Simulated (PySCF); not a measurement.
# diboron tetrafluoride (B₂F₄): NMR shifts and spin-spin couplings at several levels of theory, part 2 of 2

PySCF 2.14.0. Atoms count from 0. The steps go on from the part before.

## Step 8: Shielding tensors: PBE0/cc-pVTZ

Job settings and geometry (Å):

```
{"job": {"kind": "nmr", "xc": "PBE0", "basis": "cc-pVTZ", "pop": true}, "charge": 0, "multiplicity": 1}
F     -0.698876    -1.502221     0.964731
B     -0.713983    -0.442346     0.180954
F     -1.885111    -0.082314    -0.305059
B      0.722786     0.431652    -0.193237
F      1.145622     1.428317     0.558995
F      1.451284     0.137649    -1.251313
```

Level: GIAO PBE0/cc-pVTZ NMR shielding, non-relativistic, gas phase.

Log:

```text
coarse grid: 6520 points
cycle   1  E = -448.9146980630  dE =  6.954e-01  |g| = 8.636e-01  |ddm| = 5.133e+00
cycle   2  E = -448.7601092925  dE =  1.546e-01  |g| = 1.370e+00  |ddm| = 2.243e+00
cycle   3  E = -449.0290626276  dE = -2.690e-01  |g| = 1.387e-02  |ddm| = 1.326e+00
cycle   4  E = -449.0290992441  dE = -3.662e-05  |g| = 5.344e-03  |ddm| = 2.931e-02
cycle   5  E = -449.0291045072  dE = -5.263e-06  |g| = 6.659e-04  |ddm| = 7.172e-03
final grid: 68832 points
cycle   6  E = -449.0281568563  dE = -1.771e-04  |g| = 4.743e-03  |ddm| = 8.562e-02
cycle   7  E = -449.0281551793  dE =  1.677e-06  |g| = 5.610e-03  |ddm| = 9.260e-03
cycle   8  E = -449.0281591961  dE = -4.017e-06  |g| = 7.878e-04  |ddm| = 5.873e-03
cycle   9  E = -449.0281592869  dE = -9.082e-08  |g| = 2.093e-04  |ddm| = 1.024e-03
cycle  10  E = -449.0281592921  dE = -5.192e-09  |g| = 7.883e-05  |ddm| = 2.585e-04
cycle  11  E = -449.0281592931  dE = -9.658e-10  |g| = 5.991e-06  |ddm| = 9.246e-05
converged SCF energy = -449.0281592931

GIAO shielding tensors (ppm)
atom      isotropic    diamagn.    paramagn.     s11        s22        s33       span
  0 F      222.404     465.789    -243.384     17.110    291.029    359.074    341.964
  1 B       79.854     197.606    -117.751     63.290     84.472     91.802     28.512
  2 F      222.020     465.829    -243.809     16.343    290.702    359.014    342.671
  3 B       79.862     197.609    -117.747     63.325     84.453     91.808     28.483
  4 F      222.441     465.802    -243.361     17.151    291.158    359.014    341.863
  5 F      222.034     465.797    -243.763     16.354    290.628    359.120    342.766
```

Wall time 10 s (1 thread of Arm Neoverse V2, shared host); peak memory 0.8 GiB.

Key values: δ F0 -39.6, B1 22.9 ppm (means over like atoms).

## Step 9: NMR shieldings: PBE0/aug-cc-pVDZ

Same as in step 8 but for these lines:

```diff
@@ -1,2 +1,2 @@
-{"job": {"kind": "nmr", "xc": "PBE0", "basis": "cc-pVTZ", "pop": true}, "charge": 0, "multiplicity": 1}
+{"job": {"kind": "nmr", "xc": "PBE0", "basis": "aug-cc-pVDZ", "pop": true}, "charge": 0, "multiplicity": 1}
 F     -0.698876    -1.502221     0.964731
```

Method: GIAO PBE0/aug-cc-pVDZ NMR shielding, non-relativistic, gas phase.

Log:

```text
coarse grid: 6520 points
cycle   1  E = -448.7959483392  dE =  7.197e-01  |g| = 7.689e-01  |ddm| = 6.085e+00
cycle   2  E = -448.6634738228  dE =  1.325e-01  |g| = 1.204e+00  |ddm| = 2.324e+00
cycle   3  E = -448.8971011573  dE = -2.336e-01  |g| = 1.685e-02  |ddm| = 1.352e+00
cycle   4  E = -448.8971507064  dE = -4.955e-05  |g| = 5.317e-03  |ddm| = 6.366e-02
cycle   5  E = -448.8971550687  dE = -4.362e-06  |g| = 6.045e-04  |ddm| = 8.613e-03
final grid: 68832 points
cycle   6  E = -448.8973555753  dE = -5.811e-05  |g| = 1.775e-03  |ddm| = 9.805e-02
cycle   7  E = -448.8973559900  dE = -4.147e-07  |g| = 1.058e-03  |ddm| = 6.311e-03
cycle   8  E = -448.8973561454  dE = -1.554e-07  |g| = 4.528e-04  |ddm| = 2.057e-03
cycle   9  E = -448.8973561760  dE = -3.059e-08  |g| = 1.164e-04  |ddm| = 6.634e-04
cycle  10  E = -448.8973561784  dE = -2.411e-09  |g| = 2.048e-05  |ddm| = 1.851e-04
cycle  11  E = -448.8973561785  dE = -5.616e-11  |g| = 1.047e-05  |ddm| = 3.732e-05
converged SCF energy = -448.8973561785

GIAO shielding tensors (ppm)
atom      isotropic    diamagn.    paramagn.     s11        s22        s33       span
  0 F      236.467     463.327    -226.861     41.665    295.188    372.546    330.881
  1 B       90.412     200.720    -110.307     72.139     97.522    101.576     29.437
  2 F      236.073     463.164    -227.092     40.919    294.863    372.436    331.517
  3 B       90.420     200.772    -110.353     72.170     97.506    101.583     29.414
  4 F      236.505     463.289    -226.784     41.706    295.309    372.499    330.794
  5 F      236.080     463.138    -227.058     40.903    294.785    372.551    331.648
```

Run time: 7.3 s. Hardware: 1 thread of Arm Neoverse V2, shared host; peak memory 0.6 GiB.

This run: δ F0 -42.1, B1 19.8 ppm (means over like atoms).

## Step 10: Shielding tensors: PBE0/IGLO-III

Same as in step 9 but for these lines:

```diff
@@ -1,2 +1,2 @@
-{"job": {"kind": "nmr", "xc": "PBE0", "basis": "aug-cc-pVDZ", "pop": true}, "charge": 0, "multiplicity": 1}
+{"job": {"kind": "nmr", "xc": "PBE0", "basis": "IGLO-III", "pop": true}, "charge": 0, "multiplicity": 1}
 F     -0.698876    -1.502221     0.964731
```

Level: GIAO PBE0/IGLO-III NMR shielding, non-relativistic, gas phase.

Log:

```text
coarse grid: 6520 points
cycle   1  E = -448.9358469259  dE =  7.087e-01  |g| = 8.734e-01  |ddm| = 1.752e+00
cycle   2  E = -448.7726502117  dE =  1.632e-01  |g| = 1.399e+00  |ddm| = 6.511e-01
cycle   3  E = -449.0527614266  dE = -2.801e-01  |g| = 1.555e-02  |ddm| = 3.829e-01
cycle   4  E = -449.0528015441  dE = -4.012e-05  |g| = 5.360e-03  |ddm| = 1.476e-02
cycle   5  E = -449.0528059012  dE = -4.357e-06  |g| = 6.067e-04  |ddm| = 2.339e-03
final grid: 68832 points
cycle   6  E = -449.0602818680  dE = -1.386e-04  |g| = 4.625e-03  |ddm| = 5.737e-02
cycle   7  E = -449.0602800760  dE =  1.792e-06  |g| = 5.625e-03  |ddm| = 3.039e-03
cycle   8  E = -449.0602841047  dE = -4.029e-06  |g| = 6.776e-04  |ddm| = 1.604e-03
cycle   9  E = -449.0602841724  dE = -6.770e-08  |g| = 2.006e-04  |ddm| = 2.761e-04
cycle  10  E = -449.0602841774  dE = -5.035e-09  |g| = 7.559e-05  |ddm| = 7.439e-05
cycle  11  E = -449.0602841783  dE = -8.779e-10  |g| = 7.174e-06  |ddm| = 2.614e-05
converged SCF energy = -449.0602841783

GIAO shielding tensors (ppm)
atom      isotropic    diamagn.    paramagn.     s11        s22        s33       span
  0 F      220.155     469.106    -248.951     14.795    285.863    359.808    345.013
  1 B       75.615     192.826    -117.212     57.297     81.173     88.375     31.078
  2 F      219.742     469.118    -249.375     14.008    285.521    359.697    345.690
  3 B       75.622     192.831    -117.209     57.333     81.153     88.380     31.047
  4 F      220.191     469.120    -248.929     14.836    285.989    359.747    344.911
  5 F      219.756     469.097    -249.341     14.005    285.454    359.808    345.803
```

Run time: 12 s. Hardware: 1 thread of Arm Neoverse V2, shared host; peak memory 0.88 GiB.

Key values: δ F0 -45.3, B1 24.3 ppm (means over like atoms).

## Step 11: NMR shieldings: PBE0/pcSseg-0

Same as in step 10 but for these lines:

```diff
@@ -1,2 +1,2 @@
-{"job": {"kind": "nmr", "xc": "PBE0", "basis": "IGLO-III", "pop": true}, "charge": 0, "multiplicity": 1}
+{"job": {"kind": "nmr", "xc": "PBE0", "basis": "pcSseg-0", "pop": true}, "charge": 0, "multiplicity": 1}
 F     -0.698876    -1.502221     0.964731
```

With the program's defaults for keys left out, this is: GIAO PBE0/pcSseg-0 NMR shielding, non-relativistic, gas phase.

Log:

```text
coarse grid: 6520 points
cycle   1  E = -447.8301302731  dE =  6.737e-01  |g| = 7.425e-01  |ddm| = 2.356e+00
cycle   2  E = -447.7304190525  dE =  9.971e-02  |g| = 1.132e+00  |ddm| = 1.505e+00
cycle   3  E = -447.9337580797  dE = -2.033e-01  |g| = 1.508e-02  |ddm| = 8.568e-01
cycle   4  E = -447.9338206900  dE = -6.261e-05  |g| = 3.451e-03  |ddm| = 2.613e-02
cycle   5  E = -447.9338243140  dE = -3.624e-06  |g| = 7.591e-04  |ddm| = 4.452e-03
final grid: 68832 points
cycle   6  E = -447.8396925411  dE = -1.258e-05  |g| = 8.829e-03  |ddm| = 1.350e-02
cycle   7  E = -447.8396841146  dE =  8.426e-06  |g| = 1.148e-02  |ddm| = 1.446e-02
cycle   8  E = -447.8397029194  dE = -1.880e-05  |g| = 4.988e-04  |ddm| = 8.281e-03
cycle   9  E = -447.8397029688  dE = -4.942e-08  |g| = 1.739e-04  |ddm| = 5.391e-04
cycle  10  E = -447.8397029732  dE = -4.357e-09  |g| = 3.271e-05  |ddm| = 1.458e-04
cycle  11  E = -447.8397029734  dE = -2.011e-10  |g| = 6.092e-07  |ddm| = 2.533e-05
converged SCF energy = -447.8397029734

GIAO shielding tensors (ppm)
atom      isotropic    diamagn.    paramagn.     s11        s22        s33       span
  0 F      197.125     474.571    -277.446    -41.399    252.661    380.114    421.513
  1 B       75.039     195.908    -120.869     51.860     80.482     92.773     40.913
  2 F      196.662     474.589    -277.927    -42.402    252.275    380.114    422.515
  3 B       75.050     195.921    -120.871     51.895     80.470     92.785     40.890
  4 F      197.160     474.608    -277.447    -41.375    252.805    380.051    421.426
  5 F      196.673     474.549    -277.876    -42.368    252.186    380.202    422.569
```

It took 2.2 s on 1 thread of Arm Neoverse V2, shared host; peak memory 0.42 GiB.

This run: δ F0 -18.5, B1 29.8 ppm (means over like atoms).

## Step 12: J couplings: HF/pcJ-1

Same as in step 11 but for these lines:

```diff
@@ -1,2 +1,2 @@
-{"job": {"kind": "nmr", "xc": "PBE0", "basis": "pcSseg-0", "pop": true}, "charge": 0, "multiplicity": 1}
+{"job": {"kind": "j", "xc": "HF", "basis": "pcJ-1"}, "charge": 0, "multiplicity": 1}
 F     -0.698876    -1.502221     0.964731
```

Level: HF/pcJ-1 indirect spin-spin coupling, non-relativistic, gas phase.

Log:

```text
final grid: 68832 points
cycle   1  E = -447.2046851380  dE =  7.315e-01  |g| = 8.483e-01  |ddm| = 2.133e+00
cycle   2  E = -447.3148576749  dE = -1.102e-01  |g| = 5.154e-01  |ddm| = 6.926e-01
cycle   3  E = -447.3511187898  dE = -3.626e-02  |g| = 5.917e-02  |ddm| = 2.151e-01
cycle   4  E = -447.3521672351  dE = -1.048e-03  |g| = 1.343e-02  |ddm| = 6.065e-02
cycle   5  E = -447.3522453669  dE = -7.813e-05  |g| = 2.166e-03  |ddm| = 1.979e-02
cycle   6  E = -447.3522476684  dE = -2.301e-06  |g| = 4.138e-04  |ddm| = 3.292e-03
cycle   7  E = -447.3522477495  dE = -8.114e-08  |g| = 7.603e-05  |ddm| = 6.052e-04
cycle   8  E = -447.3522477520  dE = -2.454e-09  |g| = 1.610e-05  |ddm| = 9.797e-05
cycle   9  E = -447.3522477520  dE = -6.230e-11  |g| = 7.675e-06  |ddm| = 1.345e-05
converged SCF energy = -447.3522477520

Indirect spin-spin couplings (Hz)
  i      j    bonds     total        FC       PSO       DSO        SD
  0 F    1 B    1    -34.167    17.426   -50.752     0.857    -1.699
  0 F    2 F    2     32.588   255.231  -224.158    -1.087     2.603
  0 F    3 B    2     81.329    78.835     1.097     0.175     1.222
  0 F    4 F    3     19.425    17.203     6.943    -0.587    -4.133
  0 F    5 F    3     21.360    18.775     7.353    -0.605    -4.163
  1 B    2 F    1    -34.598    17.057   -50.808     0.858    -1.704
  1 B    3 B    1    183.908   182.667    -0.129     0.562     0.808
  1 B    4 F    2     81.458    78.970     1.098     0.175     1.214
  1 B    5 F    2     81.266    78.806     1.104     0.178     1.177
  2 F    3 B    2     81.235    78.786     1.101     0.178     1.169
  2 F    4 F    3     21.150    18.640     7.342    -0.603    -4.230
  2 F    5 F    3     18.922    16.931     7.066    -0.580    -4.495
  3 B    4 F    1    -34.282    17.299   -50.738     0.858    -1.700
  3 B    5 F    1    -34.297    17.374   -50.824     0.858    -1.705
  4 F    5 F    2     32.443   255.002  -224.051    -1.088     2.580
```

Wall time 9 s (1 thread of Arm Neoverse V2, shared host); peak memory 0.74 GiB.

A choice of the couplings up to four bonds, sorted by the number of bonds, with means over like pairs; isotopes 11B, 19F:

```tsv
pair	bonds	J (Hz)	Fermi contact (Hz)	dihedral (°)
B1–B3	1	183.9	182.7	–
F0–B1	1	-34.3	17.3	–
F0–B3	2	81.3	78.8	–
F0–F2	2	32.5	255.1	–
F0–F4	3	20.2	17.9	-89
```

Quadrupole couplings from the field gradients of the same density:

```tsv
atom	isotope	eQq/h (MHz)	η
B1	11B	3.671	0.64
B3	11B	3.671	0.64
```

## Step 13: Comparing the runs: NMR shifts

Shifts (ppm), means over like atoms, with basis size and wall time:

```tsv
run	F0	B1	functions	time
PBE0/6-31G*	-34.5	22.3	84	3.5 s
PBE0/6-311+G(2d,p)	-49.8	23.3	162	9 s
PBE0/def2-SVP	-20.1	23.7	84	3.6 s
PBE0/def2-TZVP	-43.4	23.1	186	11 s
PBE0/cc-pVDZ	-29.7	23.6	84	3.8 s
PBE0/cc-pVTZ	-39.6	22.9	180	10 s
PBE0/aug-cc-pVDZ	-42.1	19.8	138	7.3 s
PBE0/IGLO-III	-45.3	24.3	210	12 s
PBE0/pcSseg-0	-18.5	29.8	54	2.2 s
```

## Step 14: Results

This closing draws on all 2 parts.

| quantity | value |
| --- | --- |
| point group | D2d |
| rotational constants (main isotopes) | 5.28, 2.05, 2.03 GHz |
| ¹⁹F shifts against CFCl3 (PBE0/6-31G*, means over atoms taken as alike) | -34.5 ppm |
| ¹¹B shifts against BF3·OEt2 (PBE0/6-31G*, means over atoms taken as alike) | 22.3 ppm |
| largest coupling of the table (HF/pcJ-1) | ¹J(B,B) B1–B3, 183.9 Hz |
| range of the shift of F0 | -49.8 to -18.5 ppm |

What this shows: Single values in the summary come from the first run of each kind that ended normally (PBE0/6-31G*; HF/pcJ-1), which need not be the best level. The optimisation took 7 steps and gained 0.074 eV; among the close pairs (by a distance rule), B1–B3 changed most, from 1.757 to 1.723 Å. No frequency check was run at this level, so the end point may be a saddle. At PBE0/6-31G*: The largest span, 341 ppm, is at F0, F2, F4, F5, where the paramagnetic term is -235 ppm. Of the pairs tabulated at HF/pcJ-1, B1–B3 couples most strongly (183.9 Hz; Fermi contact 182.7 Hz). In ppm, F0 (with its like atoms) moves most: its shift spreads over 31.2 ppm, from -49.8 (PBE0/6-311+G(2d,p)) to -18.5 (PBE0/pcSseg-0).
